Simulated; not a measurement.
# Monolayer W2CS2 (M2XT2-fcc type, a generated structure): simulated STM, part 2 of 3

The task: relax monolayer W2CS2 (M2XT2-fcc type, a generated structure) and compute the vacuum tail of its states by energy, as an STM tip samples it.

DFT PBE+D3(BJ), scalar-relativistic, plane waves, PAW. The steps go on from the part before.

### Step 4. Relaxing the atoms

input.yaml

```yaml
crystal:
  lattice:
    - [3.238410036, 0.0, 0.0]
    - [-1.619205018, 2.8045453591, 0.0]
    - [0.0, 0.0, 22.3896377459]
  atoms:
    - { symbol: W, position: [0.3333333333, 0.6666666667, 0.5478594684] }
    - { symbol: W, position: [0.6666666667, 0.3333333333, 0.452140532] }
    - { symbol: C, position: [0.0, 0.0, 0.4999999992] }
    - { symbol: S, position: [0.6666666667, 0.3333333333, 0.6203600926] }
    - { symbol: S, position: [0.3333333333, 0.6666666667, 0.3796399074] }
basis:
  ecutwfc: 420.0
  fft_grid_basis: typed
kpoints:
  mp_grid: { grid: [9, 9, 1] }
hamiltonian:
  xc: pbe
  dispersion: d3bj
  pseudopotentials: { kind: paw }
scf:
  occupations: { method: gaussian, width: 0.05 }
output:
  forces: true
  eigenvalues: true
efield:
  axis: 3
  dipole_correction: true
  ramp_width: 0.04
relax:
  adjacent_minimum: "off"
  f_tol: 0.04
  max_steps: 40
```

Command:

```bash
$ dft run input.yaml --threads 1 --pin off --max-ram 2211MiB --backend cpu --events-out ev --progress --plain --runs-dir out
```

What it wrote:

```text
Warning: RAYON_NUM_THREADS=1 ignored (pool sized by the plan → 1); use --threads N
Engine: dft, aarch64-unknown-linux-gnu
Pseudopotentials: kind: paw
Pseudopotential: W, paw, valence charge 14, recommended cutoff 420 eV (normal), W.paw
Pseudopotential: C, paw, valence charge 4, recommended cutoff 420 eV (normal), C.paw
Pseudopotential: S, paw, valence charge 6, recommended cutoff 420 eV (normal), S.paw
Functional definition: PBE
  parameter kappa = 0.804
  parameter beta = 0.06672455060314922
  exchange = pbe_x(kappa = kappa, mu = beta*pi^2/3)
  correlation = pbe_c(beta = beta)
Crystal: 5 atoms, lattice volume = 203.349 Å³
Basis set: ecut = 420 eV, 4011 PW (Γ), exchange–correlation on 48×48×300 points (8 copies of the dense FFT grid, shifted against one another)
Bands: 27, of which v1, the nominal top of the filled ones, is band 22 counted from 1 (21 counted from 0)
Symmetry: 6 space group operations
k-points: 12 of 81 (time reversal used)
Non-local potential: W, projectors of the file, l = 0: 3, l = 1: 2, l = 2: 2, l = 3: 1
Non-local potential: C, projectors of the file, l = 0: 2, l = 1: 2, l = 2: 1
Non-local potential: S, projectors of the file, l = 0: 2, l = 1: 2, l = 2: 2
PAW form: soft (Blöchl's): semilocal exchange-correlation on the pseudo side does not see the compensation charge
PAW one-centre angular grid: W, 590 points (default); XC on 64 Gauss nodes
PAW one-centre angular grid: C, 110 points (default); XC on 64 Gauss nodes
PAW one-centre angular grid: S, 110 points (default); XC on 64 Gauss nodes
Initial density: superposition of atomic densities (neutral atoms: chi_scale 0, normalization atom), corrected by the library's trained network
Initial wavefunctions: pseudopotential atomic-orbital guess
Functional: x = pbe(κ = 0.804, μ = 0.2195149727645171), c = pbe(β = 0.06672455060314922)
SCF iter   1: F=—  HF=-22827.926269 eV  |F-HF|=—  |Δ(HF+E_count)|=         —  Δρ=4.37e-3  dr2=7.34e-2  ethr=1.77e-3  p=0.000 e·Å  D=2.15e-9 V/Å  ΔV_dip=-0.00 eV  dr2_dipole=5.42e-8  V_vac-E_F(+/−)=5.18/5.18 eV  ⟨swp⟩=9.4  Hψ=2014  notcnv=0
efield: sawtooth ramp at fractional position 0.9800 (placed from the atoms, in the widest stretch of the axis that holds none; the zero of the levels goes with the place), width 0.0400; the density the first Hamiltonian is built on has a dipole p = 0.000 e·Å; the dipole correction subtracts the counter field D = 2.15e-9 V/Å, which shifts the + side's vacuum level by -0.00 eV against the − side's; the planar-averaged density in the ramp window peaks in size at 1.5e-5 e/Å³
preconditioner: auto → LDOS  [insulator: Δε(μ)=0.276 eV  Ē_g=7.943 eV  σ=0.050 eV  W_gap=0.50  n_scr=14 (ndim 8)  ℏωp=13.8 eV  f_vac=0.610  D(μ)=1.67/eV (n_scr^D=8)  ε∞_Penn≈4.0  β→1.0]
SCF iter   2: F=—  HF=-22827.922537 eV  |F-HF|=—  |Δ(HF+E_count)|=   3.73e-3  Δρ=1.53e-3  dr2=1.09e-2  ethr=1.67e-4  p=-0.000 e·Å  D=-3.20e-6 V/Å  ΔV_dip=0.00 eV  dr2_dipole=1.09e-8  V_vac-E_F(+/−)=5.04/5.04 eV  ⟨swp⟩=2.6  Hψ=570  notcnv=0  defer=7
SCF iter   3: F=—  HF=-22827.921837 eV  |F-HF|=—  |Δ(HF+E_count)|=   7.00e-4  Δρ=3.78e-4  dr2=7.61e-4  ethr=2.48e-5  p=0.000 e·Å  D=3.74e-6 V/Å  ΔV_dip=-0.00 eV  dr2_dipole=1.78e-8  V_vac-E_F(+/−)=5.01/5.01 eV  ⟨swp⟩=2.2  Hψ=445  notcnv=0  defer=7
iter 4 did not close the SCF: its close was put off for the readings that it lacked (scf_convergence_deferred on its scf_iter line)
SCF iter   4: F=-22827.921754 eV  HF=-22827.921756 eV  |F-HF|=2.23e-6  |Δ(HF+E_count)|=   8.12e-5  Δρ=8.52e-5  dr2=1.38e-5  ethr=1.73e-6  p=-0.000 e·Å  D=-1.14e-6 V/Å  ΔV_dip=0.00 eV  dr2_dipole=1.73e-9  V_vac-E_F(+/−)=5.01/5.01 eV  ⟨swp⟩=3.1  Hψ=641  notcnv=0  defer=7
iter 5 did not close the SCF: its close was put off for the readings that it lacked (scf_convergence_deferred on its scf_iter line)
SCF iter   5: F=-22827.921761 eV  HF=-22827.921761 eV  |F-HF|=6.10e-7  |Δ(HF+E_count)|=   4.34e-6  Δρ=2.16e-5  dr2=1.02e-6  ethr=3.15e-8  p=0.000 e·Å  D=7.41e-7 V/Å  ΔV_dip=-0.00 eV  dr2_dipole=1.53e-9  V_vac-E_F(+/−)=5.01/5.01 eV  ⟨swp⟩=2.5  Hψ=641  notcnv=0  defer=7
SCF iter   6: F=-22827.921762 eV  HF=-22827.921761 eV  |F-HF|=1.00e-7  |Δ(HF+E_count)|=   9.14e-7  Δρ=4.51e-6  dr2=5.08e-8  ethr=2.31e-9  p=-0.000 e·Å  D=-6.21e-7 V/Å  ΔV_dip=0.00 eV  dr2_dipole=3.04e-10  V_vac-E_F(+/−)=5.01/5.01 eV  ⟨swp⟩=6.7  Hψ=1481  notcnv=0
SCF 1 converged in 6 iterations: F = -22827.921762 eV  dr2 = 5.08e-8
relax step   1: F+E_penalty+E_count = -22827.92176155 eV  Δ(F+E_penalty+E_count) = +0.000e0 eV  max|allowed force component| = 7.000e-2 eV/Å  Δτ_max = 0.0000 Å  (6 SCF iters, dr2 threshold 4.00e-5 eV, accepted)
Initial density: handed on by an earlier stage of this run
Initial wavefunctions: those handed on with the density
iter 1 solved again at ethr=1.44e-6 eV; its pass at ethr=3.10e-3 eV (dr2=6.33e-4 eV) is discarded
SCF iter   1: F=—  HF=-22827.921787 eV  |F-HF|=—  |Δ(HF+E_count)|=         —  Δρ=4.76e-4  dr2=6.27e-4  ethr=1.44e-6  p=-0.000 e·Å  D=-6.21e-7 V/Å  ΔV_dip=0.00 eV  dr2_dipole=3.16e-10  V_vac-E_F(+/−)=5.02/5.02 eV  ⟨swp⟩=2.4  Hψ=1145  notcnv=0  defer=7
efield: sawtooth ramp at fractional position 0.9800 (handed on by an earlier solve), width 0.0400; the density the first Hamiltonian is built on has a dipole p = -0.000 e·Å; the dipole correction subtracts the counter field D = -6.21e-7 V/Å, which shifts the + side's vacuum level by +0.00 eV against the − side's; the planar-averaged density in the ramp window peaks in size at 2.9e-6 e/Å³
preconditioner: auto → LDOS  [insulator: Δε(μ)=0.322 eV  Ē_g=7.926 eV  σ=0.050 eV  W_gap=0.50  n_scr=14 (ndim 8)  ℏωp=13.8 eV  f_vac=0.613  D(μ)=1.67/eV (n_scr^D=8)  ε∞_Penn≈4.0  β→1.0]
SCF iter   2: F=—  HF=-22827.921714 eV  |F-HF|=—  |Δ(HF+E_count)|=   7.36e-5  Δρ=1.22e-4  dr2=5.77e-5  ethr=1.42e-6  p=0.000 e·Å  D=1.02e-6 V/Å  ΔV_dip=-0.00 eV  dr2_dipole=8.79e-10  V_vac-E_F(+/−)=5.01/5.01 eV  ⟨swp⟩=2.0  Hψ=463  notcnv=0  defer=7
SCF iter   3: F=—  HF=-22827.921622 eV  |F-HF|=—  |Δ(HF+E_count)|=   9.11e-5  Δρ=3.37e-5  dr2=5.81e-6  ethr=1.31e-7  p=-0.000 e·Å  D=-7.15e-7 V/Å  ΔV_dip=0.00 eV  dr2_dipole=6.36e-10  V_vac-E_F(+/−)=5.01/5.01 eV  ⟨swp⟩=2.5  Hψ=504  notcnv=0  defer=7
SCF iter   4: F=—  HF=-22827.921622 eV  |F-HF|=—  |Δ(HF+E_count)|=   5.09e-7  Δρ=6.80e-6  dr2=1.27e-7  ethr=1.32e-8  p=0.000 e·Å  D=5.52e-7 V/Å  ΔV_dip=-0.00 eV  dr2_dipole=9.10e-11  V_vac-E_F(+/−)=5.01/5.01 eV  ⟨swp⟩=2.8  Hψ=530  notcnv=0  defer=7
SCF iter   5: F=-22827.921622 eV  HF=-22827.921622 eV  |F-HF|=3.23e-8  |Δ(HF+E_count)|=   1.49e-7  Δρ=1.90e-6  dr2=6.76e-9  ethr=2.27e-10  p=-0.000 e·Å  D=-1.95e-8 V/Å  ΔV_dip=0.00 eV  dr2_dipole=1.64e-11  V_vac-E_F(+/−)=5.01/5.01 eV  ⟨swp⟩=10.5  Hψ=1724  notcnv=0
SCF 2 converged in 5 iterations: F = -22827.921622 eV  dr2 = 6.76e-9
relax step   2: F+E_penalty+E_count = -22827.92162210 eV  Δ(F+E_penalty+E_count) = +1.395e-4 eV  max|allowed force component| = 8.546e-2 eV/Å  Δτ_max = 0.0074 Å  (5 SCF iters, rejected (line search))
SCF iter   1: F=—  HF=-22827.921947 eV  |F-HF|=—  |Δ(HF+E_count)|=         —  Δρ=4.76e-4  dr2=6.40e-4  ethr=1.42e-5  p=-0.000 e·Å  D=-1.95e-8 V/Å  ΔV_dip=0.00 eV  dr2_dipole=1.63e-11  V_vac-E_F(+/−)=5.00/5.00 eV  ⟨swp⟩=2.5  Hψ=795  notcnv=0  defer=7
efield: sawtooth ramp at fractional position 0.9800 (handed on by an earlier solve), width 0.0400; the density the first Hamiltonian is built on has a dipole p = -0.000 e·Å; the dipole correction subtracts the counter field D = -1.95e-8 V/Å, which shifts the + side's vacuum level by +0.00 eV against the − side's; the planar-averaged density in the ramp window peaks in size at 2.7e-6 e/Å³
preconditioner: auto → LDOS  [insulator: Δε(μ)=0.292 eV  Ē_g=7.909 eV  σ=0.050 eV  W_gap=0.50  n_scr=14 (ndim 8)  ℏωp=13.8 eV  f_vac=0.611  D(μ)=1.67/eV (n_scr^D=8)  ε∞_Penn≈4.0  β→1.0]
SCF iter   2: F=—  HF=-22827.921841 eV  |F-HF|=—  |Δ(HF+E_count)|=   1.06e-4  Δρ=1.15e-4  dr2=5.14e-5  ethr=1.45e-6  p=0.000 e·Å  D=7.43e-8 V/Å  ΔV_dip=-0.00 eV  dr2_dipole=2.58e-11  V_vac-E_F(+/−)=5.01/5.01 eV  ⟨swp⟩=2.1  Hψ=564  notcnv=0  defer=7
SCF iter   3: F=—  HF=-22827.921762 eV  |F-HF|=—  |Δ(HF+E_count)|=   7.93e-5  Δρ=2.85e-5  dr2=3.48e-6  ethr=1.17e-7  p=-0.000 e·Å  D=-1.23e-7 V/Å  ΔV_dip=0.00 eV  dr2_dipole=1.71e-11  V_vac-E_F(+/−)=5.01/5.01 eV  ⟨swp⟩=2.0  Hψ=482  notcnv=0  defer=7
SCF iter   4: F=—  HF=-22827.921761 eV  |F-HF|=—  |Δ(HF+E_count)|=   1.79e-7  Δρ=7.00e-6  dr2=1.74e-7  ethr=7.90e-9  p=0.000 e·Å  D=5.35e-8 V/Å  ΔV_dip=-0.00 eV  dr2_dipole=3.52e-12  V_vac-E_F(+/−)=5.01/5.01 eV  ⟨swp⟩=3.3  Hψ=612  notcnv=0  defer=7
SCF iter   5: F=-22827.921762 eV  HF=-22827.921762 eV  |F-HF|=2.21e-8  |Δ(HF+E_count)|=   1.64e-7  Δρ=1.86e-6  dr2=7.17e-9  ethr=2.27e-10  p=-0.000 e·Å  D=-3.67e-8 V/Å  ΔV_dip=0.00 eV  dr2_dipole=7.01e-13  V_vac-E_F(+/−)=5.01/5.01 eV  ⟨swp⟩=10.3  Hψ=1723  notcnv=0
SCF 3 converged in 5 iterations: F = -22827.921762 eV  dr2 = 7.17e-9
relax step   3: F+E_penalty+E_count = -22827.92176158 eV  Δ(F+E_penalty+E_count) = -2.465e-8 eV  max|allowed force component| = 6.989e-2 eV/Å  Δτ_max = 0.0000 Å  (5 SCF iters, accepted)
SCF iter   1: F=—  HF=-22827.921807 eV  |F-HF|=—  |Δ(HF+E_count)|=         —  Δρ=4.77e-4  dr2=6.38e-4  ethr=1.46e-5  p=-0.000 e·Å  D=-3.67e-8 V/Å  ΔV_dip=0.00 eV  dr2_dipole=2.49e-13  V_vac-E_F(+/−)=5.02/5.02 eV  ⟨swp⟩=2.5  Hψ=795  notcnv=0  defer=7
efield: sawtooth ramp at fractional position 0.9800 (handed on by an earlier solve), width 0.0400; the density the first Hamiltonian is built on has a dipole p = -0.000 e·Å; the dipole correction subtracts the counter field D = -3.67e-8 V/Å, which shifts the + side's vacuum level by +0.00 eV against the − side's; the planar-averaged density in the ramp window peaks in size at 2.9e-6 e/Å³
SCF iter   2: F=—  HF=-22827.921706 eV  |F-HF|=—  |Δ(HF+E_count)|=   1.01e-4  Δρ=1.14e-4  dr2=5.02e-5  ethr=1.45e-6  p=0.000 e·Å  D=1.94e-7 V/Å  ΔV_dip=-0.00 eV  dr2_dipole=3.74e-13  V_vac-E_F(+/−)=5.01/5.01 eV  ⟨swp⟩=2.1  Hψ=566  notcnv=0  defer=7
SCF iter   3: F=—  HF=-22827.921622 eV  |F-HF|=—  |Δ(HF+E_count)|=   8.43e-5  Δρ=2.95e-5  dr2=3.79e-6  ethr=1.14e-7  p=-0.000 e·Å  D=-4.21e-8 V/Å  ΔV_dip=0.00 eV  dr2_dipole=6.00e-13  V_vac-E_F(+/−)=5.01/5.01 eV  ⟨swp⟩=2.0  Hψ=482  notcnv=0  defer=7
SCF iter   4: F=—  HF=-22827.921621 eV  |F-HF|=—  |Δ(HF+E_count)|=   2.72e-7  Δρ=7.08e-6  dr2=1.67e-7  ethr=8.62e-9  p=0.000 e·Å  D=3.75e-8 V/Å  ΔV_dip=-0.00 eV  dr2_dipole=4.88e-13  V_vac-E_F(+/−)=5.01/5.01 eV  ⟨swp⟩=3.2  Hψ=608  notcnv=0  defer=7
SCF iter   5: F=-22827.921622 eV  HF=-22827.921622 eV  |F-HF|=2.30e-8  |Δ(HF+E_count)|=   1.75e-7  Δρ=1.83e-6  dr2=6.62e-9  ethr=2.27e-10  p=0.000 e·Å  D=3.48e-10 V/Å  ΔV_dip=-0.00 eV  dr2_dipole=2.28e-13  V_vac-E_F(+/−)=5.01/5.01 eV  ⟨swp⟩=10.4  Hψ=1732  notcnv=0
SCF 4 converged in 5 iterations: F = -22827.921622 eV  dr2 = 6.62e-9
relax step   4: F+E_penalty+E_count = -22827.92162158 eV  Δ(F+E_penalty+E_count) = +1.400e-4 eV  max|allowed force component| = 8.535e-2 eV/Å  Δτ_max = 0.0075 Å  (5 SCF iters, rejected (line search))
SCF iter   1: F=—  HF=-22827.922111 eV  |F-HF|=—  |Δ(HF+E_count)|=         —  Δρ=2.67e-4  dr2=2.02e-4  ethr=4.57e-6  p=0.000 e·Å  D=3.48e-10 V/Å  ΔV_dip=-0.00 eV  dr2_dipole=1.69e-13  V_vac-E_F(+/−)=5.01/5.01 eV  ⟨swp⟩=2.5  Hψ=777  notcnv=0  defer=4
efield: sawtooth ramp at fractional position 0.9800 (handed on by an earlier solve), width 0.0400; the density the first Hamiltonian is built on has a dipole p = 0.000 e·Å; the dipole correction subtracts the counter field D = 3.48e-10 V/Å, which shifts the + side's vacuum level by -0.00 eV against the − side's; the planar-averaged density in the ramp window peaks in size at 2.8e-6 e/Å³
preconditioner: auto → LDOS  [insulator: Δε(μ)=0.305 eV  Ē_g=7.917 eV  σ=0.050 eV  W_gap=0.50  n_scr=14 (ndim 8)  ℏωp=13.8 eV  f_vac=0.612  D(μ)=1.67/eV (n_scr^D=8)  ε∞_Penn≈4.0  β→1.0]
SCF iter   2: F=—  HF=-22827.922079 eV  |F-HF|=—  |Δ(HF+E_count)|=   3.21e-5  Δρ=6.42e-5  dr2=1.63e-5  ethr=4.60e-7  p=-0.000 e·Å  D=-2.53e-8 V/Å  ΔV_dip=0.00 eV  dr2_dipole=9.40e-16  V_vac-E_F(+/−)=5.01/5.01 eV  ⟨swp⟩=2.1  Hψ=564  notcnv=0  defer=4
SCF iter   3: F=—  HF=-22827.921997 eV  |F-HF|=—  |Δ(HF+E_count)|=   8.24e-5  Δρ=1.63e-5  dr2=1.18e-6  ethr=3.71e-8  p=-0.000 e·Å  D=-1.11e-8 V/Å  ΔV_dip=0.00 eV  dr2_dipole=2.03e-14  V_vac-E_F(+/−)=5.01/5.01 eV  ⟨swp⟩=2.0  Hψ=483  notcnv=0  defer=4
SCF iter   4: F=-22827.921997 eV  HF=-22827.921997 eV  |F-HF|=5.62e-8  |Δ(HF+E_count)|=  4.22e-10  Δρ=4.14e-6  dr2=5.33e-8  ethr=2.27e-10  p=-0.000 e·Å  D=-6.43e-9 V/Å  ΔV_dip=0.00 eV  dr2_dipole=1.12e-14  V_vac-E_F(+/−)=5.01/5.01 eV  ⟨swp⟩=11.1  Hψ=1928  notcnv=0
SCF 5 converged in 4 iterations: F = -22827.921997 eV  dr2 = 5.33e-8
relax step   5: F+E_penalty+E_count = -22827.92199704 eV  Δ(F+E_penalty+E_count) = -2.355e-4 eV  max|allowed force component| = 2.645e-4 eV/Å  Δτ_max = 0.0032 Å  (4 SCF iters, accepted)
SCF converged after 4 iterations
Free energy (F): -22827.921997 eV
Harris-Foulkes:  -22827.921997 eV  (|F-HF|=5.62e-8)
Internal energy: -22827.919906 eV  (E = F + TS)
E sigma→0 (E₀):  -22827.920952 eV
Entropy (-TS):   -0.002091 eV (-0.418 meV/atom)
Fermi energy:    2.196155 eV
Dipole field:    D = 0.000000 V/Å  (p = 0.000000 e·Å, saw-weighted, corrected)
Work function:   Φ+ = 5.0102 eV   Φ− = 5.0102 eV
Levels:          The Fermi level and band energies are counted from a zero that moves with the ramp; work functions are not
--- Per-component energies (eV) ---
  E_band       = -854.669451
  E_kinetic    = 1208.038385
  E_local      = -40723.764531  (includes V_loc(G=0)·N_el)
  E_nonlocal   = 83.977934
  E_hartree    = 19778.977773
  E_xc         = -777.981971
  E_vxc        = -714.455647  (∫ρ·V_xc dr)
  E_paw        = -18424.502850  (= ΣΔE_a)
  E_vpaw       = -266.392868  (= ΣTr[D̂ρ^β])
  E_aug_tail   = -0.000122  (compensation charges beyond the density's cutoff)
  E_efield     = 0.000000  (sawtooth field / dipole correction)
  E_vefield    = -0.000000  (∫n·V_field dr)
  E_ewald      = 16029.076931
  E_disp       = -1.741454  (pairwise vdW)
  E_smearing   = -0.002091  (= −TS)
  E_closure    = 0.000000  (closes the sum)
  Σ components = -22827.921997   (vs F -22827.921997, Δ=0.00e0)
--- Forces (eV/Å), atoms counted from 1 ---
  atom   1  W     -0.00000000     0.00000000    -0.00026452
  atom   2  W      0.00000000    -0.00000000     0.00026354
  atom   3  C     -0.00000000     0.00000000    -0.00000044
  atom   4  S      0.00000000    -0.00000000     0.00012594
  atom   5  S      0.00000000     0.00000000    -0.00012477
  max |Σ_I F_I| component: 2.50e-7 eV/Å
--- Band table (eV; the first three rows and the last of 12) ---
  k-point 0: bands = ["-73.0277", "-72.9682", "-37.5932", "-37.2186", "-37.2186", "-37.0961", "-37.0961", "-37.0480", "-13.3232", "-12.3255", "-10.5644", "-6.1648", "-4.4840", "-4.4840", "-2.1068", "-0.9395", "-0.9395", "-0.6084", "-0.3584", "-0.3584", "1.0556", "1.5297", "1.5297", "2.8823", "2.8823", "3.3031", "4.3562"]
  k-point 1: bands = ["-73.0245", "-72.9682", "-37.5840", "-37.2724", "-37.2344", "-37.1210", "-37.0968", "-37.0376", "-13.0837", "-12.1865", "-10.5930", "-5.8936", "-4.7312", "-4.3625", "-1.8274", "-1.7729", "-1.0699", "-0.7751", "-0.7101", "-0.2126", "0.3895", "1.5731", "1.8581", "2.9412", "3.2349", "3.8075", "4.2339"]
  k-point 2: bands = ["-73.0160", "-72.9687", "-37.5673", "-37.3862", "-37.2713", "-37.1743", "-37.1015", "-37.0350", "-12.4315", "-11.8226", "-10.6716", "-5.3457", "-4.8395", "-4.1187", "-2.9633", "-2.3057", "-1.4845", "-1.1687", "-0.5603", "-0.3773", "-0.3764", "1.5256", "2.1962", "3.2369", "3.5775", "4.0933", "4.2295"]
  k-point 11: bands = ["-72.9827", "-72.9827", "-37.5174", "-37.5174", "-37.5061", "-37.2311", "-37.1063", "-37.1063", "-10.7202", "-10.7202", "-10.5192", "-5.1103", "-5.1103", "-3.8699", "-3.8109", "-2.4775", "-2.2758", "-2.2758", "-2.0723", "-2.0723", "1.4321", "1.4321", "1.6748", "3.8335", "3.8335", "4.5308", "6.0090"]
--- Relaxed structure (5 steps of the walk, 3 accepted, 0 SCFs on fresh bases) ---
  F+E_penalty+E_count = -22827.92199704 eV   max|allowed force component| = 2.645e-4 eV/Å
  atoms:
    - { symbol: W, position: [0.33333333333333326, 0.6666666666666665, 0.5477410869121643] }
    - { symbol: W, position: [0.6666666666666665, 0.33333333333333326, 0.45225891449295297] }
    - { symbol: C, position: [1.3212521117394125e-24, 3.775007103860266e-25, 0.5000000004777444] }
    - { symbol: S, position: [0.6666666666666665, 0.33333333333333326, 0.6202155156784461] }
    - { symbol: S, position: [0.33333333333333326, 0.6666666666666665, 0.3797844820386917] }
```

It took 49 s on 1 thread of Arm Neoverse N1, shared host; peak memory 0.4 GiB.

Relaxation path:

| step | E - E(step 1) (eV/cell) | largest force component (eV/Å) |
| --- | --- | --- |
| 1 | 0.0000 | 0.0700 |
| 2 | 0.0001 | 0.0855 |
| 3 | 0.0000 | 0.0699 |
| 4 | 0.0001 | 0.0854 |
| 5 | -0.0002 | 0.0003 |

Step 1 is the start. Steps 2, 4 were tried and not accepted.

Read from this run: work function 5.01 eV.

(Part 2 of 3 ends here.)
